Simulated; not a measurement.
# CoCuSe2 (NaFeO2 type): one cell under locks on the spin (series 3), part 2 of 4

Task: run CoCuSe2 (NaFeO2 type) at one cell with the spin set up in several ways. Cell and atoms stay fixed. This structure was made by substitution into a known type, so it needn't be the compound's stable form.

DFT LDA without U, plane waves, PAW. Earlier steps stand in the parts before.

**4. Ferrimagnetic site moments held at first, then free**

input.yaml reads:

```yaml
crystal:
  lattice:
    - [1.86482414, 1.07665672, 6.77002324]
    - [-1.86482414, 1.07665672, 6.77002324]
    - [0.0, -2.15331344, 6.77002324]
  atoms:
    - { symbol: Cu, position: [0.5, 0.5, 0.5], spin: 1.0 }
    - { symbol: Co, position: [0.0, 0.0, 0.0], spin: -1.2 }
    - { symbol: Se, position: [0.2667, 0.2667, 0.2667] }
    - { symbol: Se, position: [0.7333, 0.7333, 0.7333] }
basis:
  ecutwfc: 420
  ecutrho_ratio: 4
kpoints:
  mp_grid: { grid: [6, 6, 6] }
hamiltonian:
  xc: lda
scf:
  occupations: { method: gaussian, width: 0.05 }
  lower_state_search: "off"
  max_iter: 150
output:
  forces: true
  stress: true
  eigenvalues: true
  populations: true
  hubbard: { sites: [{ site: 0, l: d }, { site: 1, l: d }] }
magnetization:
  spin_polarized: true
  spin_locking: { lock_spins: true, n_iters: 12 }
```

The lock is temporary (n_iters 12) and is released on the way.

Command:

```console
$ dft run input.yaml --threads 2 --pin off --max-ram 3072MiB --backend cpu --events-out ev --progress --plain --runs-dir out
```

What it wrote:

```text
Warning: output.stress: scf.convergence.dr2_threshold = 1e-7 eV (the SCF's general default) is looser than the 4e-10 eV advised for a printed stress (1e-10 eV for each atom of the cell: 4). What an SCF threshold leaves in a stress goes as its square root, and in the free energy as the threshold itself, and one threshold admits the most on a small cell: of the crystals measured, under no hybrid functional and no lock of the moments, on runs that ended without the residual-converged pass, on stresses that held no estimate of that error, the worst erred by over 100 MPa in a component at 1e-7 eV an atom and by under 5 at 1e-10. Set scf.convergence.dr2_threshold to 4e-10 eV or tighter. The threshold is an SCF's pass mark: one that does not reach it within its budget of iterations ends unconverged, or closes short of it on a stop that the run arms, and scf.convergence.dr2_threshold's page says what that costs each kind of run
Warning: RAYON_NUM_THREADS=2 ignored (pool sized by the plan → 2); use --threads N
basis.fft_grid_basis auto: the FFT boxes are laid along the combinations [[1, 0, -1], [0, 1, -1], [0, 0, 1]] of the cell's own vectors, 3.730, 3.730 and 7.104 Å long. The dense box has 25×25×48 points. Along the cell's own vectors, as sized, it would have 48×48×48, 3.69 times as many. Of the 12 symmetry operations that the crystal satisfies within crystal.symmetry.tolerance (time reversal apart; of a slab, those that keep its plane) the dense box along the cell's own vectors carries 12, and the one as laid loses 8 of those. basis.fft_grid_basis: typed keeps the cell's own vectors: state it where this run's energies or levels are differenced outside the engine with another run's, or held beside a run that keeps those vectors.
Engine: dft, aarch64-unknown-linux-gnu
Pseudopotentials: kind: paw
Pseudopotential: Cu, paw, valence charge 19, recommended cutoff 420 eV (normal), Cu.paw
Pseudopotential: Co, paw, valence charge 17, recommended cutoff 420 eV (normal), Co.paw
Pseudopotential: Se, paw, valence charge 16, recommended cutoff 420 eV (normal), Se.paw
Functional definition: SPW92
  exchange = slater_x
  correlation = pw_c
Crystal: 4 atoms, lattice volume = 81.556 Å³
Basis set: ecut = 420 eV, 1595 PW (Γ), FFT grids on a1−a3, a2−a3, a3
Bands: 43, of which v1, the nominal top of the filled ones, is band 34 counted from 1 (33 counted from 0)
Symmetry: 12 space group operations
Space group: R-3m (ITA 166), of the structure as read, at distance tolerance 4.3e-5 Å
Magnetic group: BNS 166.97 (UNI 1327), of the structure as read, at distance tolerance 4.3e-5 Å
k-points: 32 of 216
Non-local potential: Cu, projectors of the file, l = 0: 3, l = 1: 2, l = 2: 3, l = 3: 1
Non-local potential: Co, projectors of the file, l = 0: 3, l = 1: 2, l = 2: 3, l = 3: 1
Non-local potential: Se, projectors of the file, l = 0: 2, l = 1: 2, l = 2: 3, l = 3: 1
PAW form: soft (Blöchl's): semilocal exchange-correlation on the pseudo side does not see the compensation charge
PAW frozen core: Cu, regenerated for the run's functional, and the local potential with it (the file was generated under x = pbe(κ = 0.804, μ = 0.2195149727645171), c = pbe(β = 0.06672455060314922))
PAW frozen core: Co, regenerated for the run's functional, and the local potential with it (the file was generated under x = pbe(κ = 0.804, μ = 0.2195149727645171), c = pbe(β = 0.06672455060314922))
PAW frozen core: Se, regenerated for the run's functional, and the local potential with it (the file was generated under x = pbe(κ = 0.804, μ = 0.2195149727645171), c = pbe(β = 0.06672455060314922))
PAW one-centre angular grid: Cu, 590 points (default); XC on 64 Gauss nodes
PAW one-centre angular grid: Co, 590 points (default); XC on 64 Gauss nodes
PAW one-centre angular grid: Se, 590 points (default); XC on 64 Gauss nodes
Initial density: superposition of atomic densities (chi_scale 0.1, normalization cell)
Starting moments: Σ|m| = 2.2 μB on 2 of 4 sites
Initial wavefunctions: pseudopotential atomic-orbital guess
Functional: x = slater, c = lda
SCF iter   1: F=—  HF=-22390.861530 eV  |F-HF|=—  |Δ(HF+E_count)|=         —  Δρ=3.47e-1 (↑1.98e-1 ↓3.47e-1)  dr2=2.39e2  dr2_m=1.45e1  M=3.424 μB ∫|m|=3.700 μB  β_m=0.30  ethr=3.10e-3  ⟨swp⟩=5.7  Hψ=9766  notcnv=0  defer=3
preconditioner: auto → Kerker (q_TF=auto, 2.647 Å⁻¹)  [metal: Δε(μ)=0.006 eV  Ē_g=8.769 eV  σ=0.050 eV  W_gap=0.07  n_scr=28 (ndim 8)  ℏωp=23.3 eV  f_vac=0.030  D(μ)=6.96/eV (n_scr^D=92)]
spin=Collinear: Kerker preconditioning applied to the charge; magnetization (m = ρ↑ − ρ↓) channel mixes plain (no charge-response kernel on spin).
SCF iter   2: F=—  HF=-22402.288408 eV  |F-HF|=—  |Δ(HF+E_count)|=    1.14e1  Δρ=3.06e-1 (↑3.06e-1 ↓2.21e-1)  dr2=1.22e2  dr2_m=1.69e1  M=-3.595 μB ∫|m|=3.742 μB  β_m=0.23  ethr=3.10e-3  ⟨swp⟩=4.0  Hψ=8074  notcnv=0  defer=162
SCF iter   3: F=—  HF=-22386.744105 eV  |F-HF|=—  |Δ(HF+E_count)|=    1.55e1  Δρ=1.45e-1 (↑3.34e-2 ↓1.45e-1)  dr2=9.11e0  dr2_m=4.42e0  M=-0.842 μB ∫|m|=1.068 μB  β_m=0.21  ethr=3.10e-3  ⟨swp⟩=3.4  Hψ=7011  notcnv=0  defer=223
SCF iter   4: F=—  HF=-22384.807662 eV  |F-HF|=—  |Δ(HF+E_count)|=    1.94e0  Δρ=1.14e-1 (↑4.36e-2 ↓1.14e-1)  dr2=5.19e0  dr2_m=3.21e0  M=-1.232 μB ∫|m|=1.478 μB  β_m=0.50  ethr=3.10e-3  ⟨swp⟩=2.4  Hψ=4500  notcnv=0  defer=196
SCF iter   5: F=—  HF=-22383.563587 eV  |F-HF|=—  |Δ(HF+E_count)|=    1.24e0  Δρ=3.47e-2 (↑3.47e-2 ↓2.39e-2)  dr2=2.39e0  dr2_m=2.48e-1  M=-0.448 μB ∫|m|=1.313 μB  β_m=0.52  ethr=3.10e-3  ⟨swp⟩=2.5  Hψ=4429  notcnv=0  defer=191
SCF iter   6: F=—  HF=-22384.767438 eV  |F-HF|=—  |Δ(HF+E_count)|=    1.20e0  Δρ=2.14e-1 (↑6.26e-2 ↓2.14e-1)  dr2=4.91e1  dr2_m=8.50e0  M=1.356 μB ∫|m|=3.200 μB  β_m=0.46  ethr=3.10e-3  ⟨swp⟩=2.6  Hψ=4205  notcnv=0  defer=198  recentre
SCF iter   7: F=—  HF=-22383.746347 eV  |F-HF|=—  |Δ(HF+E_count)|=    1.02e0  Δρ=8.53e-2 (↑2.03e-2 ↓8.53e-2)  dr2=7.74e0  dr2_m=1.29e0  M=0.115 μB ∫|m|=2.257 μB  β_m=0.51  ethr=3.10e-3  ⟨swp⟩=1.7  Hψ=3353  notcnv=0  defer=182
SCF iter   8: F=—  HF=-22383.486390 eV  |F-HF|=—  |Δ(HF+E_count)|=   2.60e-1  Δρ=1.73e-2 (↑1.73e-2 ↓1.22e-2)  dr2=2.54e-1  dr2_m=9.54e-2  M=-0.767 μB ∫|m|=1.907 μB  β_m=0.45  ethr=3.10e-3  ⟨swp⟩=2.0  Hψ=2996  notcnv=0  defer=180
SCF iter   9: F=—  HF=-22383.466526 eV  |F-HF|=—  |Δ(HF+E_count)|=   1.99e-2  Δρ=2.11e-2 (↑3.09e-3 ↓2.11e-2)  dr2=4.28e-1  dr2_m=7.74e-2  M=-0.544 μB ∫|m|=1.840 μB  β_m=0.50  ethr=3.74e-4  ⟨swp⟩=1.9  Hψ=3356  notcnv=0  defer=181
SCF iter  10: F=—  HF=-22383.481442 eV  |F-HF|=—  |Δ(HF+E_count)|=   1.49e-2  Δρ=2.74e-2 (↑1.23e-2 ↓2.74e-2)  dr2=9.20e-1  dr2_m=1.57e-1  M=-0.388 μB ∫|m|=1.793 μB  β_m=0.58  ethr=3.74e-4  ⟨swp⟩=1.1  Hψ=2656  notcnv=0  defer=181
[... 7 lines left out ...]
magnetisation lock released at iteration 16: constraint 0 (per_site) let go, since its release ramp ended; its penalty field is off from this iteration on; site 0, the furthest off its target of the 2 held (judged on the first density named): moment +0.143 μB on the last held iteration's output density (held at 0.33 of λ) and +0.428 μB on this iteration's input density, against a target of +1.000 μB
[... 10 lines left out ...]
SCF iter  27: F=—  HF=-22383.686462 eV  |F-HF|=—  |Δ(HF+E_count)|=   7.25e-5  Δρ=3.98e-4 (↑3.98e-4 ↓3.43e-4)  dr2=2.37e-4  dr2_m=9.24e-6  M=-0.027 μB ∫|m|=0.029 μB  β_m=0.79  ethr=1.23e-7  ⟨swp⟩=2.0  Hψ=4728  notcnv=0  defer=197
SCF iter  28: F=—  HF=-22383.686445 eV  |F-HF|=—  |Δ(HF+E_count)|=   1.73e-5  Δρ=1.92e-4 (↑1.73e-4 ↓1.92e-4)  dr2=1.13e-4  dr2_m=2.82e-6  M=-0.009 μB ∫|m|=0.010 μB  β_m=0.89  ethr=1.23e-7  ⟨swp⟩=2.0  Hψ=4288  notcnv=0  defer=197
SCF iter  29: F=—  HF=-22383.686454 eV  |F-HF|=—  |Δ(HF+E_count)|=   9.53e-6  Δρ=2.49e-4 (↑2.49e-4 ↓2.33e-4)  dr2=1.77e-4  dr2_m=1.02e-6  M=0.000 μB ∫|m|=0.001 μB  β_m=0.74  ethr=1.23e-7  ⟨swp⟩=1.8  Hψ=2974  notcnv=0  defer=197
SCF iter  30: F=—  HF=-22383.686439 eV  |F-HF|=—  |Δ(HF+E_count)|=   1.59e-5  Δρ=8.19e-5 (↑8.19e-5 ↓6.19e-5)  dr2=1.86e-6  dr2_m=3.71e-6  M=0.014 μB ∫|m|=0.015 μB  β_m=0.87  ethr=1.23e-7  ⟨swp⟩=2.0  Hψ=3115  notcnv=0  defer=197
SCF iter  31: F=—  HF=-22383.686443 eV  |F-HF|=—  |Δ(HF+E_count)|=   4.23e-6  Δρ=5.64e-5 (↑5.64e-5 ↓4.39e-5)  dr2=7.00e-6  dr2_m=1.20e-7  M=-0.000 μB ∫|m|=0.000 μB  β_m=0.87  ethr=2.73e-9  ⟨swp⟩=2.3  Hψ=4732  notcnv=0  defer=197
SCF iter  32: F=—  HF=-22383.686442 eV  |F-HF|=—  |Δ(HF+E_count)|=   5.22e-7  Δρ=9.49e-6 (↑9.49e-6 ↓5.71e-6)  dr2=1.19e-7  dr2_m=6.90e-9  M=-0.000 μB ∫|m|=0.001 μB  β_m=0.93  ethr=2.73e-9  ⟨swp⟩=1.9  Hψ=2666  notcnv=0  defer=197
SCF iter  33: F=—  HF=-22383.686442 eV  |F-HF|=—  |Δ(HF+E_count)|=  4.73e-11  Δρ=7.71e-6 (↑7.35e-6 ↓7.71e-6)  dr2=1.73e-7  dr2_m=4.02e-10  M=0.000 μB ∫|m|=0.000 μB  β_m=0.93  ethr=1.47e-10  ⟨swp⟩=10.0  Hψ=11549  notcnv=0
iter 34 did not close the SCF: its close was put off for a magnetic moment that had not settled (scf_convergence_deferred on its scf_iter line)
SCF iter  34: F=-22383.686442 eV  HF=-22383.686442 eV  |F-HF|=7.07e-8  |Δ(HF+E_count)|=   3.95e-9  Δρ=4.95e-6 (↑4.83e-6 ↓4.95e-6)  dr2=7.57e-8  dr2_m=1.12e-10  M=0.000 μB ∫|m|=0.000 μB  β_m=0.88  ethr=1.47e-10  ⟨swp⟩=2.5  Hψ=7395  notcnv=0
SCF iter  35: F=-22383.686442 eV  HF=-22383.686442 eV  |F-HF|=1.22e-9  |Δ(HF+E_count)|=   3.87e-9  Δρ=6.09e-7 (↑5.85e-7 ↓6.09e-7)  dr2=1.40e-9  dr2_m=2.11e-11  M=-0.000 μB ∫|m|=0.000 μB  ethr=1.11e-10  ⟨swp⟩=2.0  Hψ=7657  notcnv=0
WARN: the starting moments were not kept: the SCF closed with an absolute magnetisation of 3.5e-6 μB, where they sum to 2.2 μB in size (2 sites). That is at most 0.1 of that sum. Measured as dr2_m measures the in/out step, that magnetisation stands 1.0e-11 eV from none, at or under the dr2_threshold of 1.0e-7 eV: it is no larger than a step whose dr2_m would equal this threshold. The system may hold no moment; this SCF shows only that its start led to no more than that. This run's magnetisation lock (magnetization.spin_locking) is set to have let go 3 iterations behind its n_iters, or sooner where its dr2_threshold is set and met; what is reported is the state after the release (see magnetization.spin_locking.decay_iters).
SCF 1 converged in 35 iterations: F = -22383.686442 eV  dr2 = 1.40e-9
SCF converged after 35 iterations
Magnetization: -0.0000 μB (34.0000 up, 34.0000 down)
Absolute magnetization: 0.0000 μB (∫|ρ↑−ρ↓|, with the PAW one-centre terms)
Spin contamination: 0.0000 ħ² per cell (⟨S²⟩ above its minimum at these occupations)
Per-site moments (μB) at R_I (Å): [(-1.1970904097307541e-8, 1.221201950758157), (1.3245028260789576e-7, 1.049101485584857), (-1.9902686212327974e-7, 1.0491014855848575), (-1.990268623104168e-7, 1.049101485584857)]
--- Magnetisation constraints (ε_frz = 1.0e-4 eV) ---
  site  kind      target   achieved (μB)  |Δ|max (μB)  g (eV/μB)  λ_eff  esc  ok  flags
  0     per_site  +1.0000  -0.0000        1.00e0       -0.00e0    0.000  0    —   released
  1     per_site  -1.2000  +0.0000        1.20e0       +0.00e0    0.000  0    —   released
Free energy (F): -22383.686442 eV
Harris-Foulkes:  -22383.686442 eV  (|F-HF|=1.22e-9)
Internal energy: -22383.681204 eV  (E = F + TS)
E sigma→0 (E₀):  -22383.683823 eV
Entropy (-TS):   -0.005239 eV (-1.310 meV/atom)
Fermi energy:    8.888880 eV
--- Per-component energies (eV) ---
  E_band       = -1622.094655
  E_kinetic    = 981.255771
  E_local      = -13455.749262  (includes V_loc(G=0)·N_el)
  E_nonlocal   = -301.397388
  E_hartree    = 6103.066197
  E_xc         = -444.566571
  E_vxc        = -505.009524  (∫ρ·V_xc dr)
  E_paw        = -6717.709106  (= ΣΔE_a)
  E_vpaw       = -547.324999  (= ΣTr[D̂ρ^β])
  E_aug_tail   = -0.000960  (compensation charges beyond the density's cutoff)
  E_ewald      = -8553.882519
  E_core_change = 5.302635  (= ΣΔE_core)
  E_smearing   = -0.005239  (= −TS)
  E_closure    = -0.000000  (closes the sum)
  Σ components = -22383.686442   (vs F -22383.686442, Δ=0.00e0)
--- Forces (eV/Å), atoms counted from 1 ---
  atom   1  Cu    -0.00000000    -0.00000000     0.00000000
  atom   2  Co     0.00000000     0.00000000    -0.00000000
  atom   3  Se     0.00000000    -0.00000000     0.50527499
  atom   4  Se    -0.00000000     0.00000000    -0.50527499
  max |Σ_I F_I| component: 5.78e-19 eV/Å
--- Stress (GPa, compression-positive) ---
      -18.391092       0.000000      -0.000000
        0.000000     -18.391092      -0.000000
       -0.000000       0.000000     -18.416322
  P = ⅓ Tr σ = -18.3995 GPa (-183.995 kbar)
--- Band table (eV; the first three rows and the last of 64) ---
  k-point 0 ↑: bands = ["-101.6144", "-84.6727", "-59.4968", "-59.4522", "-59.4522", "-48.3838", "-48.3838", "-48.3767", "-39.0201", "-39.0199", "-39.0194", "-39.0194", "-39.0184", "-39.0184", "-39.0101", "-39.0101", "-39.0098", "-39.0098", "-4.9974", "-3.7586", "3.3199", "6.0385", "6.0385", "7.1402", "7.2886", "7.2886", "7.3265", "7.3265", "7.9270", "8.0588", "8.0588", "8.2502", "8.6567", "8.6567", "10.0877", "10.6138", "10.6138", "13.4457", "15.7906", "15.7906", "16.0919", "18.3152", "18.9424"]
  k-point 1 ↑: bands = ["-101.6144", "-84.6727", "-59.4968", "-59.4523", "-59.4522", "-48.3843", "-48.3839", "-48.3767", "-39.0200", "-39.0199", "-39.0194", "-39.0193", "-39.0186", "-39.0185", "-39.0100", "-39.0099", "-39.0098", "-39.0096", "-4.7651", "-3.6669", "3.6825", "5.5557", "6.0787", "6.5014", "7.0444", "7.1622", "7.1929", "7.3492", "7.4312", "7.7765", "8.1970", "8.3029", "8.5787", "8.8306", "9.3602", "10.3209", "11.4076", "14.1355", "15.3162", "16.5581", "16.5901", "16.9265", "17.7484"]
  k-point 2 ↑: bands = ["-101.6144", "-84.6726", "-59.4968", "-59.4525", "-59.4523", "-48.3852", "-48.3842", "-48.3766", "-39.0199", "-39.0199", "-39.0194", "-39.0192", "-39.0187", "-39.0185", "-39.0100", "-39.0098", "-39.0095", "-39.0093", "-4.1916", "-3.5078", "4.2717", "4.8140", "4.9551", "6.1721", "6.5743", "6.7217", "7.1983", "7.4615", "7.4853", "7.7399", "7.9049", "8.1219", "8.5295", "8.6175", "9.2870", "10.0741", "11.9175", "13.1957", "14.1648", "15.5637", "17.1525", "17.2602", "18.1874"]
  k-point 31 ↓: bands = ["-101.6144", "-84.6727", "-59.4968", "-59.4522", "-59.4522", "-48.3838", "-48.3838", "-48.3767", "-39.0201", "-39.0200", "-39.0194", "-39.0194", "-39.0184", "-39.0184", "-39.0101", "-39.0101", "-39.0098", "-39.0098", "-4.8961", "-3.9323", "4.5636", "5.2653", "6.1427", "6.1427", "7.0152", "7.0152", "7.2779", "7.3361", "7.3361", "8.0406", "8.0406", "8.5240", "8.9597", "8.9597", "10.4437", "10.4437", "12.4740", "13.3940", "14.1241", "16.6777", "16.6777", "17.5929", "17.5929"]
--- Löwdin populations: 4 sites ---
  site symbol       q [e]    m [muB]
     0     Cu     18.5472     0.0000
     1     Co     16.4781     0.0000
     2     Se     16.3629    -0.0000
     3     Se     16.3629    -0.0000
  spilling = 0.003662 (of n_electrons = 68.000000)
--- Occupation matrices: 2 shells (Löwdin-built; ε = 2.00e-2, provisional) ---
  Cu0 d_3D: site group D3d (-3m)
  Cu0 d_3D up     Tr n = 4.9201  λ = 0.968 0.968 0.993 0.996 0.996  [2× xz 0.38 Eg(1.00) | 3× z2 0.33 Eg(0.67)]
  Cu0 d_3D dn     Tr n = 4.9201  λ = 0.968 0.968 0.993 0.996 0.996  [2× xz 0.38 Eg(1.00) | 3× z2 0.33 Eg(0.67)]
  Co1 d_3D: site group D3d (-3m)
  Co1 d_3D up     Tr n = 3.9499  λ = 0.574 0.574 0.929 0.929 0.943  [2× xz 0.34 (Eg 1.00) Eg(1.00) | 3× z2 0.33 (T2g 1.00) Eg(0.67)]
  Co1 d_3D dn     Tr n = 3.9499  λ = 0.574 0.574 0.929 0.929 0.943  [2× xz 0.34 (Eg 1.00) Eg(1.00) | 3× z2 0.33 (T2g 1.00) Eg(0.67)]
  Tr n, λ and their labels are of the run-group-symmetrised matrices; stabiliser: 24 of 24 elements of G0×{1,Θ} (closed), max defect 4.7e-6 at τ = 4.2e-3
```

It took 36 s on 2 threads of Arm Neoverse N1, shared host; peak memory 0.47 GiB.

Result: no gap, pressure -18.4 GPa, no moment over 0.05 μB in any sphere, largest force component 0.51 eV/Å, 12 symmetry operations imposed.

How the shells are filled (orbitals counted by the eigenvalues of the occupation matrices):

```
         shell  channel  electrons  over 0.8  0.2 to 0.8  under 0.2
Cu 3d (atom 1)       up       4.92         5           0          0
Cu 3d (atom 1)     down       4.92         5           0          0
Co 3d (atom 2)       up       3.95         3           2          0
Co 3d (atom 2)     down       3.95         3           2          0
```

(Continued in part 3 of 4.)
